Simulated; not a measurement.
# AlSiH3F2: geometry optimisation

Aim: relax AlSiH3F2 at this level.

Method: RKS r2SCAN0-D4/def2-SVPD; program: unnamed code.

### 1 Starting geometry

7 atoms, charge 0, spin multiplicity 1.

Atoms are counted from 1 here; the program's logs count them from 0.

Bond lengths: F1–Si2 1.662 Å, Si2–F3 1.658 Å, Si2–Al4 2.489 Å, Si2–H5 1.505 Å, Al4–H6 1.599 Å, Al4–H7 1.597 Å. Angles: F1–Si2–F3 105.8°, F1–Si2–Al4 107.4°, F1–Si2–H5 105.7°, F3–Si2–Al4 110.4°, F3–Si2–H5 105.4°, Al4–Si2–H5 121.0°, Si2–Al4–H6 119.0°, Si2–Al4–H7 119.5°, H6–Al4–H7 121.5°.

Coordinates:

```xyz
7
charge 0, multiplicity 1
F    -0.2779   -1.4798    1.5654
Si    0.6395   -0.6726    0.4389
F     1.0847   -1.8110   -0.6818
Al   -0.8149    1.0554   -0.6073
H     1.9113   -0.2908    1.1470
H    -1.2233    2.3441    0.2470
H    -1.3194    0.8547   -2.1092
```

### 2 Relaxation

input.yaml reads:

```yaml
crystal:
  periodic: [false, false, false]
  atoms:
    - { symbol: F, position_ang: [-0.277945, -1.47977, 1.565441] }
    - { symbol: Si, position_ang: [0.639533, -0.67262, 0.43886] }
    - { symbol: F, position_ang: [1.084657, -1.810995, -0.681823] }
    - { symbol: Al, position_ang: [-0.814919, 1.055413, -0.607304] }
    - { symbol: H, position_ang: [1.911343, -0.290761, 1.146998] }
    - { symbol: H, position_ang: [-1.223264, 2.344072, 0.24703] }
    - { symbol: H, position_ang: [-1.319414, 0.854662, -2.109201] }
basis:
  gaussian: { orbitals: def2-SVPD }
hamiltonian:
  xc: { name: r2SCAN0 }
  dispersion: d4
output:
  forces: true
relax:
  f_tol: 0.003
  max_steps: 120
```

Launch:

```console
dft run input.yaml --threads 1 --pin off --max-ram 2560MiB --backend cpu --events-out ev --progress --plain --runs-dir out
```

What it wrote:

```text
Warning: RAYON_NUM_THREADS=1 ignored (pool sized by the plan → 1); use --threads N
The last accepted step is kept in <dir> (removed where the run ends without a failure and the disk answers)
Engine: dft, x86_64-unknown-linux-gnu
Functional definition: r2SCAN0
  parameter a = 0.25
  parameter k0 = 0.174
  parameter k1 = 0.065
  parameter a1 = 4.9479
  exchange = (1 - a)*r2scan_x(k0 = k0, k1 = k1, a1 = a1) + a*exact_x
  correlation = r2scan_c
1052 factors; their error is unknown
mean field evaluation 1: about -19943.4432 eV, gradient 4.2e1 eV
mean field evaluation 2: about -19939.8465 eV, gradient 6.5e1 eV
mean field evaluation 4: about -19946.2786 eV, gradient 5.2e-1 eV
mean field evaluation 8: about -19946.4454 eV, gradient 1.4e-1 eV
mean field -19946.44539043 eV, -733.0183479122 hartree, gradient 2.3e-5 eV, S^2 0.000000; 0 other end points of the search recorded, 0 dependent functions left out
the calculation of the forces begins
reference -19946.44540500 eV, -733.0183484476 hartree; 24, 24 occupied and 94, 94 virtual orbitals, 1052 factors
relax step   1: F+E_penalty+E_count = -19946.47963978 eV  Δ(F+E_penalty+E_count) = +0.000e0 eV  max|allowed force component| = 7.662e-1 eV/Å  Δτ_max = 0.0000 Å  (25 SCF iters, accepted)
these checks for a lower state are left out or cut short: starts, cluster_reference, orbital_swaps, neighbouring_geometries, increment
1052 factors; their error is unknown
mean field evaluation 16: about -19946.3019 eV, gradient 2.0e0 eV
mean field -19946.47171700 eV, -733.0193153956 hartree, gradient 1.3e-5 eV, S^2 0.000000; 0 other end points of the search recorded, 0 dependent functions left out
the calculation of the forces begins
reference -19946.47173150 eV, -733.0193159283 hartree; 24, 24 occupied and 94, 94 virtual orbitals, 1052 factors
relax step   2: F+E_penalty+E_count = -19946.50597533 eV  Δ(F+E_penalty+E_count) = -2.634e-2 eV  max|allowed force component| = 6.144e-1 eV/Å  Δτ_max = 0.0352 Å  (31 SCF iters, accepted)
these checks for a lower state are left out or cut short: starts, cluster_reference, orbital_swaps, neighbouring_geometries, increment
1052 factors; their error is unknown
mean field -19946.47981289 eV, -733.0196129142 hartree, gradient 1.3e-5 eV, S^2 0.000000; 0 other end points of the search recorded, 0 dependent functions left out
the calculation of the forces begins
reference -19946.47982741 eV, -733.0196134475 hartree; 24, 24 occupied and 94, 94 virtual orbitals, 1052 factors
relax step   3: F+E_penalty+E_count = -19946.51407511 eV  Δ(F+E_penalty+E_count) = -8.100e-3 eV  max|allowed force component| = 5.965e-2 eV/Å  Δτ_max = 0.0319 Å  (29 SCF iters, accepted)
these checks for a lower state are left out or cut short: starts, cluster_reference, orbital_swaps, neighbouring_geometries, increment
1052 factors; their error is unknown
mean field evaluation 32: about -19946.4812 eV, gradient 1.3e-1 eV
mean field -19946.48119790 eV, -733.0196638124 hartree, gradient 1.2e-5 eV, S^2 0.000000; 0 other end points of the search recorded, 0 dependent functions left out
the calculation of the forces begins
reference -19946.48121246 eV, -733.0196643472 hartree; 24, 24 occupied and 94, 94 virtual orbitals, 1052 factors
relax step   4: F+E_penalty+E_count = -19946.51548577 eV  Δ(F+E_penalty+E_count) = -1.411e-3 eV  max|allowed force component| = 8.957e-2 eV/Å  Δτ_max = 0.0684 Å  (28 SCF iters, accepted)
these checks for a lower state are left out or cut short: starts, cluster_reference, orbital_swaps, neighbouring_geometries, increment
1052 factors; their error is unknown
mean field -19946.48235559 eV, -733.0197063566 hartree, gradient 1.5e-5 eV, S^2 0.000000; 0 other end points of the search recorded, 0 dependent functions left out
the calculation of the forces begins
reference -19946.48237018 eV, -733.0197068926 hartree; 24, 24 occupied and 94, 94 virtual orbitals, 1052 factors
relax step   5: F+E_penalty+E_count = -19946.51663364 eV  Δ(F+E_penalty+E_count) = -1.148e-3 eV  max|allowed force component| = 2.111e-2 eV/Å  Δτ_max = 0.0506 Å  (29 SCF iters, accepted)
these checks for a lower state are left out or cut short: starts, cluster_reference, orbital_swaps, neighbouring_geometries, increment
1052 factors; their error is unknown
mean field -19946.48302382 eV, -733.0197309135 hartree, gradient 1.3e-5 eV, S^2 0.000000; 0 other end points of the search recorded, 0 dependent functions left out
the calculation of the forces begins
reference -19946.48303844 eV, -733.0197314510 hartree; 24, 24 occupied and 94, 94 virtual orbitals, 1052 factors
relax step   6: F+E_penalty+E_count = -19946.51728652 eV  Δ(F+E_penalty+E_count) = -6.529e-4 eV  max|allowed force component| = 4.801e-2 eV/Å  Δτ_max = 0.0696 Å  (29 SCF iters, accepted)
these checks for a lower state are left out or cut short: starts, cluster_reference, orbital_swaps, neighbouring_geometries, increment
1052 factors; their error is unknown
mean field -19946.48347076 eV, -733.0197473382 hartree, gradient 1.5e-5 eV, S^2 0.000000; 0 other end points of the search recorded, 0 dependent functions left out
the calculation of the forces begins
reference -19946.48348540 eV, -733.0197478764 hartree; 24, 24 occupied and 94, 94 virtual orbitals, 1052 factors
relax step   7: F+E_penalty+E_count = -19946.51773476 eV  Δ(F+E_penalty+E_count) = -4.482e-4 eV  max|allowed force component| = 5.542e-2 eV/Å  Δτ_max = 0.0495 Å  (31 SCF iters, accepted)
these checks for a lower state are left out or cut short: starts, cluster_reference, orbital_swaps, neighbouring_geometries, increment
1052 factors; their error is unknown
mean field evaluation 64: about -19946.4840 eV, gradient 1.6e-5 eV
mean field -19946.48398256 eV, -733.0197661465 hartree, gradient 1.6e-5 eV, S^2 0.000000; 0 other end points of the search recorded, 0 dependent functions left out
the calculation of the forces begins
reference -19946.48399722 eV, -733.0197666853 hartree; 24, 24 occupied and 94, 94 virtual orbitals, 1052 factors
relax step   8: F+E_penalty+E_count = -19946.51824910 eV  Δ(F+E_penalty+E_count) = -5.143e-4 eV  max|allowed force component| = 6.966e-2 eV/Å  Δτ_max = 0.0491 Å  (31 SCF iters, accepted)
these checks for a lower state are left out or cut short: starts, cluster_reference, orbital_swaps, neighbouring_geometries, increment
1052 factors; their error is unknown
mean field -19946.48452230 eV, -733.0197859819 hartree, gradient 1.7e-5 eV, S^2 0.000000; 0 other end points of the search recorded, 0 dependent functions left out
the calculation of the forces begins
reference -19946.48453698 eV, -733.0197865213 hartree; 24, 24 occupied and 94, 94 virtual orbitals, 1052 factors
relax step   9: F+E_penalty+E_count = -19946.51879044 eV  Δ(F+E_penalty+E_count) = -5.413e-4 eV  max|allowed force component| = 6.731e-2 eV/Å  Δτ_max = 0.0599 Å  (29 SCF iters, accepted)
these checks for a lower state are left out or cut short: starts, cluster_reference, orbital_swaps, neighbouring_geometries, increment
1052 factors; their error is unknown
mean field -19946.48498913 eV, -733.0198031372 hartree, gradient 1.6e-5 eV, S^2 0.000000; 0 other end points of the search recorded, 0 dependent functions left out
the calculation of the forces begins
reference -19946.48500382 eV, -733.0198036774 hartree; 24, 24 occupied and 94, 94 virtual orbitals, 1052 factors
relax step  10: F+E_penalty+E_count = -19946.51925695 eV  Δ(F+E_penalty+E_count) = -4.665e-4 eV  max|allowed force component| = 6.598e-2 eV/Å  Δτ_max = 0.0581 Å  (29 SCF iters, accepted)
these checks for a lower state are left out or cut short: starts, cluster_reference, orbital_swaps, neighbouring_geometries, increment
1052 factors; their error is unknown
mean field -19946.48537075 eV, -733.0198171615 hartree, gradient 1.7e-5 eV, S^2 0.000000; 0 other end points of the search recorded, 0 dependent functions left out
the calculation of the forces begins
reference -19946.48538544 eV, -733.0198177017 hartree; 24, 24 occupied and 94, 94 virtual orbitals, 1052 factors
relax step  11: F+E_penalty+E_count = -19946.51963111 eV  Δ(F+E_penalty+E_count) = -3.742e-4 eV  max|allowed force component| = 1.102e-1 eV/Å  Δτ_max = 0.0463 Å  (29 SCF iters, accepted)
these checks for a lower state are left out or cut short: starts, cluster_reference, orbital_swaps, neighbouring_geometries, increment
1052 factors; their error is unknown
mean field -19946.48575984 eV, -733.0198314603 hartree, gradient 1.6e-5 eV, S^2 0.000000; 0 other end points of the search recorded, 0 dependent functions left out
the calculation of the forces begins
reference -19946.48577454 eV, -733.0198320005 hartree; 24, 24 occupied and 94, 94 virtual orbitals, 1052 factors
relax step  12: F+E_penalty+E_count = -19946.52002345 eV  Δ(F+E_penalty+E_count) = -3.923e-4 eV  max|allowed force component| = 1.067e-1 eV/Å  Δτ_max = 0.0303 Å  (28 SCF iters, accepted)
these checks for a lower state are left out or cut short: starts, cluster_reference, orbital_swaps, neighbouring_geometries, increment
1052 factors; their error is unknown
mean field evaluation 96: about -19946.4862 eV, gradient 3.2e-5 eV
mean field -19946.48618210 eV, -733.0198469783 hartree, gradient 1.7e-5 eV, S^2 0.000000; 0 other end points of the search recorded, 0 dependent functions left out
the calculation of the forces begins
reference -19946.48619681 eV, -733.0198475188 hartree; 24, 24 occupied and 94, 94 virtual orbitals, 1052 factors
relax step  13: F+E_penalty+E_count = -19946.52045915 eV  Δ(F+E_penalty+E_count) = -4.357e-4 eV  max|allowed force component| = 7.263e-2 eV/Å  Δτ_max = 0.0494 Å  (30 SCF iters, accepted)
these checks for a lower state are left out or cut short: starts, cluster_reference, orbital_swaps, neighbouring_geometries, increment
1052 factors; their error is unknown
mean field -19946.48658809 eV, -733.0198618980 hartree, gradient 1.8e-5 eV, S^2 0.000000; 0 other end points of the search recorded, 0 dependent functions left out
the calculation of the forces begins
reference -19946.48660280 eV, -733.0198624388 hartree; 24, 24 occupied and 94, 94 virtual orbitals, 1052 factors
relax step  14: F+E_penalty+E_count = -19946.52086484 eV  Δ(F+E_penalty+E_count) = -4.057e-4 eV  max|allowed force component| = 5.915e-2 eV/Å  Δτ_max = 0.0738 Å  (29 SCF iters, accepted)
these checks for a lower state are left out or cut short: starts, cluster_reference, orbital_swaps, neighbouring_geometries, increment
1052 factors; their error is unknown
mean field -19946.48669822 eV, -733.0198659452 hartree, gradient 1.7e-5 eV, S^2 0.000000; 0 other end points of the search recorded, 0 dependent functions left out
the calculation of the forces begins
reference -19946.48671295 eV, -733.0198664867 hartree; 24, 24 occupied and 94, 94 virtual orbitals, 1052 factors
relax step  15: F+E_penalty+E_count = -19946.52096844 eV  Δ(F+E_penalty+E_count) = -1.036e-4 eV  max|allowed force component| = 6.426e-2 eV/Å  Δτ_max = 0.0573 Å  (29 SCF iters, accepted)
these checks for a lower state are left out or cut short: starts, cluster_reference, orbital_swaps, neighbouring_geometries, increment
1052 factors; their error is unknown
mean field -19946.48684168 eV, -733.0198712173 hartree, gradient 1.9e-5 eV, S^2 0.000000; 0 other end points of the search recorded, 0 dependent functions left out
the calculation of the forces begins
reference -19946.48685641 eV, -733.0198717585 hartree; 24, 24 occupied and 94, 94 virtual orbitals, 1052 factors
relax step  16: F+E_penalty+E_count = -19946.52111406 eV  Δ(F+E_penalty+E_count) = -1.456e-4 eV  max|allowed force component| = 5.246e-2 eV/Å  Δτ_max = 0.0042 Å  (32 SCF iters, accepted)
these checks for a lower state are left out or cut short: starts, cluster_reference, orbital_swaps, neighbouring_geometries, increment
1052 factors; their error is unknown
mean field -19946.48693608 eV, -733.0198746867 hartree, gradient 1.9e-5 eV, S^2 0.000000; 0 other end points of the search recorded, 0 dependent functions left out
the calculation of the forces begins
reference -19946.48695082 eV, -733.0198752280 hartree; 24, 24 occupied and 94, 94 virtual orbitals, 1052 factors
relax step  17: F+E_penalty+E_count = -19946.52120687 eV  Δ(F+E_penalty+E_count) = -9.281e-5 eV  max|allowed force component| = 2.477e-2 eV/Å  Δτ_max = 0.0083 Å  (31 SCF iters, accepted)
these checks for a lower state are left out or cut short: starts, cluster_reference, orbital_swaps, neighbouring_geometries, increment
1052 factors; their error is unknown
mean field evaluation 128: about -19946.3214 eV, gradient 4.0e-1 eV
mean field -19946.48698340 eV, -733.0198764254 hartree, gradient 1.9e-5 eV, S^2 0.000000; 0 other end points of the search recorded, 0 dependent functions left out
the calculation of the forces begins
reference -19946.48699813 eV, -733.0198769666 hartree; 24, 24 occupied and 94, 94 virtual orbitals, 1052 factors
relax step  18: F+E_penalty+E_count = -19946.52125489 eV  Δ(F+E_penalty+E_count) = -4.802e-5 eV  max|allowed force component| = 4.089e-3 eV/Å  Δτ_max = 0.0078 Å  (31 SCF iters, accepted)
these checks for a lower state are left out or cut short: starts, cluster_reference, orbital_swaps, neighbouring_geometries, increment
1052 factors; their error is unknown
mean field -19946.48703150 eV, -733.0198781932 hartree, gradient 1.5e-5 eV, S^2 0.000000; 0 other end points of the search recorded, 0 dependent functions left out
the calculation of the forces begins
reference -19946.48704624 eV, -733.0198787346 hartree; 24, 24 occupied and 94, 94 virtual orbitals, 1052 factors
relax step  19: F+E_penalty+E_count = -19946.52130649 eV  Δ(F+E_penalty+E_count) = -5.160e-5 eV  max|allowed force component| = 8.308e-3 eV/Å  Δτ_max = 0.0292 Å  (30 SCF iters, accepted)
these checks for a lower state are left out or cut short: starts, cluster_reference, orbital_swaps, neighbouring_geometries, increment
1052 factors; their error is unknown
mean field -19946.48705858 eV, -733.0198791881 hartree, gradient 1.5e-5 eV, S^2 0.000000; 0 other end points of the search recorded, 0 dependent functions left out
the calculation of the forces begins
reference -19946.48707331 eV, -733.0198797297 hartree; 24, 24 occupied and 94, 94 virtual orbitals, 1052 factors
relax step  20: F+E_penalty+E_count = -19946.52133027 eV  Δ(F+E_penalty+E_count) = -2.378e-5 eV  max|allowed force component| = 1.826e-2 eV/Å  Δτ_max = 0.0376 Å  (30 SCF iters, accepted)
these checks for a lower state are left out or cut short: starts, cluster_reference, orbital_swaps, neighbouring_geometries, increment
1052 factors; their error is unknown
mean field -19946.48708226 eV, -733.0198800586 hartree, gradient 1.7e-5 eV, S^2 0.000000; 0 other end points of the search recorded, 0 dependent functions left out
the calculation of the forces begins
reference -19946.48709700 eV, -733.0198806002 hartree; 24, 24 occupied and 94, 94 virtual orbitals, 1052 factors
relax step  21: F+E_penalty+E_count = -19946.52135531 eV  Δ(F+E_penalty+E_count) = -2.504e-5 eV  max|allowed force component| = 1.046e-2 eV/Å  Δτ_max = 0.0036 Å  (24 SCF iters, accepted)
these checks for a lower state are left out or cut short: starts, cluster_reference, orbital_swaps, neighbouring_geometries, increment
1052 factors; their error is unknown
mean field evaluation 160: about -19946.4871 eV, gradient 2.5e-5 eV
mean field -19946.48709075 eV, -733.0198803705 hartree, gradient 2.5e-5 eV, S^2 0.000000; 0 other end points of the search recorded, 0 dependent functions left out
the calculation of the forces begins
reference -19946.48710548 eV, -733.0198809120 hartree; 24, 24 occupied and 94, 94 virtual orbitals, 1052 factors
relax step  22: F+E_penalty+E_count = -19946.52136514 eV  Δ(F+E_penalty+E_count) = -9.826e-6 eV  max|allowed force component| = 4.920e-3 eV/Å  Δτ_max = 0.0028 Å  (23 SCF iters, accepted)
these checks for a lower state are left out or cut short: starts, cluster_reference, orbital_swaps, neighbouring_geometries, increment
1052 factors; their error is unknown
mean field -19946.48709822 eV, -733.0198806449 hartree, gradient 1.8e-5 eV, S^2 0.000000; 0 other end points of the search recorded, 0 dependent functions left out
the calculation of the forces begins
reference -19946.48711295 eV, -733.0198811864 hartree; 24, 24 occupied and 94, 94 virtual orbitals, 1052 factors
relax step  23: F+E_penalty+E_count = -19946.52137097 eV  Δ(F+E_penalty+E_count) = -5.829e-6 eV  max|allowed force component| = 6.870e-4 eV/Å  Δτ_max = 0.0023 Å  (24 SCF iters, accepted)
these checks for a lower state are left out or cut short: starts, cluster_reference, orbital_swaps, neighbouring_geometries, increment
1052 factors; their error is unknown
mean field -19946.48710250 eV, -733.0198808025 hartree, gradient 1.5e-5 eV, S^2 0.000000; 0 other end points of the search recorded, 0 dependent functions left out
the calculation of the forces begins
reference -19946.48711724 eV, -733.0198813440 hartree; 24, 24 occupied and 94, 94 virtual orbitals, 1052 factors
relax step  24: F+E_penalty+E_count = -19946.52137556 eV  Δ(F+E_penalty+E_count) = -4.598e-6 eV  max|allowed force component| = 1.600e-3 eV/Å  Δτ_max = 0.0095 Å  (32 SCF iters, accepted)
these checks for a lower state are left out or cut short: starts, cluster_reference, orbital_swaps, neighbouring_geometries, increment
1052 factors; their error is unknown
mean field -19946.48710508 eV, -733.0198808972 hartree, gradient 1.5e-5 eV, S^2 0.000000; 0 other end points of the search recorded, 0 dependent functions left out
the calculation of the forces begins
reference -19946.48711982 eV, -733.0198814387 hartree; 24, 24 occupied and 94, 94 virtual orbitals, 1052 factors
relax step  25: F+E_penalty+E_count = -19946.52137782 eV  Δ(F+E_penalty+E_count) = -2.252e-6 eV  max|allowed force component| = 1.945e-3 eV/Å  Δτ_max = 0.0113 Å  (31 SCF iters, accepted)
1052 factors; their error is unknown
mean field evaluation 192: about -19946.4871 eV, gradient 2.5e-3 eV
mean field -19946.48710508 eV, -733.0198808972 hartree, gradient 1.5e-5 eV, S^2 0.000000; 1 other end points of the search recorded, 0 dependent functions left out
the calculation of the forces begins
reference -19946.48711982 eV, -733.0198814387 hartree; 24, 24 occupied and 94, 94 virtual orbitals, 1052 factors
Total energy: -19946.52139255 eV, -733.0211409384 hartree
Atom 0 at    -0.348328    -1.783306     1.176981 Å, force     0.001420     0.001269    -0.001458 eV/Å
Atom 1 at     0.613280    -0.672231     0.467225 Å, force    -0.000998    -0.001945    -0.001373 eV/Å
Atom 2 at     1.428879    -1.467886    -0.700934 Å, force    -0.001583     0.000823     0.001850 eV/Å
Atom 3 at    -0.808524     1.054899    -0.587657 Å, force     0.000634    -0.000059     0.000051 eV/Å
Atom 4 at     1.627848    -0.309126     1.488342 Å, force     0.000633     0.000496     0.000687 eV/Å
Atom 5 at    -0.647284     2.572321    -0.172215 Å, force     0.000069    -0.000395     0.000189 eV/Å
Atom 6 at    -1.865880     0.605331    -1.671739 Å, force    -0.000175    -0.000190     0.000054 eV/Å
Dipole moment:    -0.069094     0.481798     0.015608 e Å
```

It took 99 s on 1 thread of Intel Xeon Platinum 8559C (Emerald Rapids), shared host; peak memory 0.27 GiB.

Relaxation path:

| step | energy from step 1 (eV) | largest force component (eV/Å) |
| --- | --- | --- |
| 1 | 0.0000 | 0.7662 |
| 2 | -0.0263 | 0.6144 |
| 3 | -0.0344 | 0.0596 |
| 4 | -0.0358 | 0.0896 |
| 5 | -0.0370 | 0.0211 |
| 6 | -0.0376 | 0.0480 |
| 7 | -0.0381 | 0.0554 |
| 8 | -0.0386 | 0.0697 |
| 9 | -0.0391 | 0.0673 |
| 10 | -0.0396 | 0.0660 |
| 11 | -0.0400 | 0.1102 |
| 12 | -0.0404 | 0.1067 |
| 13 | -0.0408 | 0.0726 |
| 14 | -0.0412 | 0.0592 |
| 15 | -0.0413 | 0.0643 |
| 16 | -0.0415 | 0.0525 |
| 17 | -0.0416 | 0.0248 |
| 18 | -0.0416 | 0.0041 |
| 19 | -0.0417 | 0.0083 |
| 20 | -0.0417 | 0.0183 |
| 21 | -0.0417 | 0.0105 |
| 22 | -0.0417 | 0.0049 |
| 23 | -0.0417 | 0.0007 |
| 24 | -0.0417 | 0.0016 |
| 25 | -0.0417 | 0.0019 |

Bond lengths before and after, largest changes first:

| bond | before (Å) | after (Å) | change (Å) |
| --- | --- | --- | --- |
| F1–Si2 | 1.662 | 1.632 | -0.030 |
| Si2–F3 | 1.658 | 1.632 | -0.026 |
| Si2–H5 | 1.505 | 1.485 | -0.020 |
| Al4–H6 | 1.599 | 1.582 | -0.018 |
| Al4–H7 | 1.597 | 1.580 | -0.017 |
| Si2–Al4 | 2.489 | 2.473 | -0.016 |

### 3 Summary of results

| quantity | value |
| --- | --- |
| energy gained | 0.0417 eV |
| root mean square move | 0.506 Å |
| dipole moment | 2.34 D |

Bond lengths: F1–Si2 1.632 Å, Si2–F3 1.632 Å, Si2–Al4 2.473 Å, Si2–H5 1.485 Å, Al4–H6 1.582 Å, Al4–H7 1.580 Å. Angles: F1–Si2–F3 105.9°, F1–Si2–Al4 108.8°, F1–Si2–H5 105.7°, F3–Si2–Al4 108.8°, F3–Si2–H5 105.7°, Al4–Si2–H5 121.0°, Si2–Al4–H6 120.0°, Si2–Al4–H7 118.6°, H6–Al4–H7 121.4°. No frequencies were computed here.
